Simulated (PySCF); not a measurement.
**CH5BrOSi2 (SMILES [SiH3][SiH]1OC1Br) at 6 levels**

Wanted: a comparison of 6 runs (HF/3-21G, HF/def2-SVP, BP86/6-31G*, BP86/def2-SVP, PBE0/def2-SVP, B3LYP/def2-SVPD) of CH5BrOSi2. 

The calculation is run with PySCF 2.14.0.

1 further run of the same task is left out (set aside as unsound or not needed).

## (1) The structure to begin with

The species is CH5BrOSi2 (10 atoms), meant as a singlet with charge 0. SMILES: `[SiH3][SiH]1OC1Br`. The shape is that of a PBE0-D4/def2-TZVP optimisation.

Bond lengths: Si1–Si2 2.331 Å, Si2–O3 1.692 Å, Si2–C4 1.817 Å, O3–C4 1.418 Å, C4–Br5 1.935 Å, Si1–H6 1.486 Å, Si1–H7 1.486 Å, Si1–H8 1.484 Å, Si2–H9 1.481 Å, C4–H10 1.085 Å. Some angles: Si1–Si2–O3 115.5°, Si1–Si2–C4 122.7°, O3–Si2–C4 47.5°, Si2–O3–C4 70.9°, Si2–C4–O3 61.6°, Si2–C4–Br5 121.0°, O3–C4–Br5 114.7°, Si1–Si2–H9 118.4°, O3–Si2–H9 114.9°, C4–Si2–H9 117.0°.

## (2) Energy and gradient at HF/3-21G (run 1)

Input file job.py:

```python
import pyscf.grad
from pyscf import gto

mol = gto.M(
    atom='''
Si  -1.128500  -0.253600   1.518200
Si   0.300000   0.645900  -0.089400
O    1.709500  -0.240900  -0.388800
C    0.873300  -0.297500  -1.532000
Br   1.579500   0.599200  -3.093900
H   -0.583300  -0.003600   2.878000
H   -2.460400   0.394800   1.397000
H   -1.247300  -1.713300   1.277100
H    0.466900   2.116800  -0.139100
H    0.573600  -1.299000  -1.824200
''',
    verbose=4,
    spin=0,
    max_memory=1860,
    charge=0,
    basis='3-21g',
)

mf = mol.RHF()
mf.conv_tol = 1e-10
mf.kernel()
if not mf.converged:
    mf = mf.newton().run(mf.mo_coeff, mf.mo_occ)

etot = mf.e_tot
print(f'total energy: {etot:.8f} hartree')
grad = mf.Gradients().kernel()
mf.analyze()
```

Command:

```bash
$ OMP_NUM_THREADS=1 python job.py
```

What it wrote:

```text
PySCF version 2.14.0

[... 90 lines left out ...]
MO #1   energy= -486.76529763015   occ= 2
[... 14 lines left out ...]
MO #16  energy= -4.25953000914491  occ= 2
[... 14 lines left out ...]
MO #31  energy= -0.719257249261433 occ= 2
[... 14 lines left out ...]
MO #46  energy= 0.205881697936081  occ= 0
[... 14 lines left out ...]
MO #61  energy= 0.871751322579416  occ= 0
[... 14 lines left out ...]
MO #76  energy= 3.22105610924666   occ= 0
[... 89 lines left out ...]
Dipole moment(X, Y, Z, Debye): -3.45635,  0.28247,  1.82025
```

Wall time 9 s (1 thread of Intel Xeon at 2.70GHz, shared host); peak memory 0.15 GiB.

## (3) Energy and forces at HF/def2-SVP (run 2)

Input file run.py:

```python
from pyscf import gto, scf

system = gto.Mole()
system.atom = '''
Si    -2.132556    -0.479235     2.868982
Si     0.566918     1.220574    -0.168942
O      3.230487    -0.455235    -0.734726
C      1.650298    -0.562194    -2.895060
Br     2.984822     1.132324    -5.846624
H     -1.102277    -0.006803     5.438632
H     -4.649482     0.746064     2.639947
H     -2.357055    -3.237668     2.413369
H      0.882313     4.000172    -0.262861
H      1.083947    -2.454754    -3.447238
'''
system.max_memory = 1860
system.verbose = 4
system.basis = 'def2-svp'
system.charge = 0
system.unit = 'bohr'
system.build()

mf = scf.RHF(system)
mf.conv_tol = 1e-10
mf.kernel()
if not mf.converged:
    mf = mf.newton().run(mf.mo_coeff, mf.mo_occ)

etot = mf.e_tot
print('E = %.10f Eh' % etot)
grad = mf.nuc_grad_method().kernel()
mf.analyze()
```

Command:

```bash
$ OMP_NUM_THREADS=1 python run.py
```

What it wrote:

```text
PySCF version 2.14.0

[... 100 lines left out ...]
MO #11  energy= -7.43472239580252  occ= 2
[... 21 lines left out ...]
MO #33  energy= -0.605647387609494 occ= 2
[... 21 lines left out ...]
MO #55  energy= 0.446069746616563  occ= 0
[... 21 lines left out ...]
MO #77  energy= 0.883207351290092  occ= 0
[... 21 lines left out ...]
MO #99  energy= 1.96539886252453   occ= 0
[... 21 lines left out ...]
MO #121 energy= 4.27355534720135   occ= 0
[... 134 lines left out ...]
Dipole moment(X, Y, Z, Debye): -3.12803,  0.22183,  2.14796
```

It took 37 s on 1 thread of Intel Xeon at 2.70GHz, shared host; peak memory 0.32 GiB.

Runs 3 to 4 aren't shown in full; the table further down has their settings and results.

## (4) Energy and forces at PBE0/def2-SVP (run 5)

Input file input.py:

```python
# [SiH3][SiH]1OC1Br
import pyscf.grad
from pyscf import gto, dft

mol = gto.M(
    atom='''
Si    -2.132556    -0.479235     2.868982
Si     0.566918     1.220574    -0.168942
O      3.230487    -0.455235    -0.734726
C      1.650298    -0.562194    -2.895060
Br     2.984822     1.132324    -5.846624
H     -1.102277    -0.006803     5.438632
H     -4.649482     0.746064     2.639947
H     -2.357055    -3.237668     2.413369
H      0.882313     4.000172    -0.262861
H      1.083947    -2.454754    -3.447238
''',
    charge=0,
    basis='def2-svp',
    unit='bohr',
    max_memory=1860,
    verbose=3,
    spin=0,
)

mf = dft.RKS(mol)
mf.xc = 'pbe0'
mf.grids.level = 5
mf.conv_tol = 1e-10
mf.kernel()
if not mf.converged:
    mf = mf.newton().run(mf.mo_coeff, mf.mo_occ)

e_final = mf.e_tot
print(f'total energy: {e_final:.8f} hartree')
grad = mf.Gradients().kernel()
mf.analyze()
```

Command:

```bash
$ OMP_NUM_THREADS=1 python input.py
```

What it wrote:

```text
converged SCF energy = -3268.19290676057
[... 25 lines left out ...]
MO #16  energy= -3.71122848539521  occ= 2
[... 20 lines left out ...]
MO #37  energy= -0.348818406967191 occ= 2
[... 20 lines left out ...]
MO #58  energy= 0.362519058013136  occ= 0
[... 20 lines left out ...]
MO #79  energy= 0.717811497996438  occ= 0
[... 20 lines left out ...]
MO #100 energy= 1.71564335383905   occ= 0
[... 20 lines left out ...]
MO #121 energy= 3.81795254869886   occ= 0
[... 11 lines left out ...]
Dipole moment(X, Y, Z, Debye): -2.46252,  0.04209,  1.80051
```

It took 1.8 min on 1 thread of Intel Xeon at 2.70GHz, shared host; peak memory 1.3 GiB.

## (5) Energy and gradient at B3LYP/def2-SVPD (run 6)

Input file calc.py:

```python
import pyscf.grad
from pyscf import gto, dft

molecule = gto.M(
    atom='''
Si    -1.128500    -0.253600     1.518200
Si     0.300000     0.645900    -0.089400
O      1.709500    -0.240900    -0.388800
C      0.873300    -0.297500    -1.532000
Br     1.579500     0.599200    -3.093900
H     -0.583300    -0.003600     2.878000
H     -2.460400     0.394800     1.397000
H     -1.247300    -1.713300     1.277100
H      0.466900     2.116800    -0.139100
H      0.573600    -1.299000    -1.824200
''',
    basis='def2-svpd',
    verbose=3,
    max_memory=1860,
)

mf = dft.RKS(molecule)
mf.xc = 'b3lyp'
mf.conv_tol = 1e-10
mf.grids.level = 5
mf.kernel()
if not mf.converged:
    mf = mf.newton().run(mf.mo_coeff, mf.mo_occ)

energy = mf.e_tot
print('E(%s) = %.9f' % ('B3LYP', energy))
grad = mf.Gradients().kernel()
mf.analyze()
```

Command:

```bash
$ OMP_NUM_THREADS=1 python calc.py
```

What it wrote:

```text
converged SCF energy = -3268.94708473689
[... 36 lines left out ...]
MO #27  energy= -1.0498729819791   occ= 2
[... 28 lines left out ...]
MO #56  energy= 0.0985979763797302 occ= 0
[... 28 lines left out ...]
MO #85  energy= 0.350748647392688  occ= 0
[... 28 lines left out ...]
MO #114 energy= 0.738182638232676  occ= 0
[... 28 lines left out ...]
MO #143 energy= 1.63073582073245   occ= 0
[... 28 lines left out ...]
MO #172 energy= 3.92747831349454   occ= 0
[... 11 lines left out ...]
Dipole moment(X, Y, Z, Debye): -2.63394,  0.02168,  2.08388
```

Wall time 2.9 min (1 thread of Intel Xeon at 2.70GHz, shared host); peak memory 2.3 GiB.

## (6) Overview of the runs

| run | level | integration grid | energy (Eh) | dipole moment (D) | HOMO energy (eV) | LUMO energy (eV) | wall time |
| --- | --- | --- | --- | --- | --- | --- | --- |
| 1 | HF/3-21G | – | -3249.786347 | 3.92 | -9.75 | 1.99 | 9 s |
| 2 | HF/def2-SVP | – | -3265.289350 | 3.80 | -9.94 | 1.95 | 37 s |
| 3 | BP86/6-31G* (spherical functions) | 5 | -3269.431029 | 2.99 | -6.04 | -2.08 | 1.8 min |
| 4 | BP86/def2-SVP | 5 | -3269.193543 | 2.72 | -6.03 | -2.13 | 68 s |
| 5 | PBE0/def2-SVP | 5 | -3268.192907 | 3.05 | -7.16 | -1.27 | 1.8 min |
| 6 | B3LYP/def2-SVPD | 5 | -3268.947085 | 3.36 | -7.08 | -1.65 | 2.9 min |

## (7) Summary of results

| quantity | value |
| --- | --- |
| run 6: total energy | -3268.94708 Eh |
| run 6: dipole moment | 3.36 D |
| run 6: HOMO energy | -7.08 eV |
| run 6: LUMO energy | -1.65 eV |
| run 6: HOMO–LUMO gap | 5.43 eV |
| run 6: largest force on an atom | 1.206 eV/Å |

**Reading.** The dipole moment (its size) runs from 2.72 D (BP86/def2-SVP) to 3.92 D (HF/3-21G). The two ends differ in method and basis. The HOMO–LUMO gap runs from 3.91 eV (BP86/def2-SVP) to 11.90 eV (HF/def2-SVP). Exact exchange widens orbital gaps. Totals of different functionals can't be ranked against each other. All runs together took 8.4 min, the longest 2.9 min.
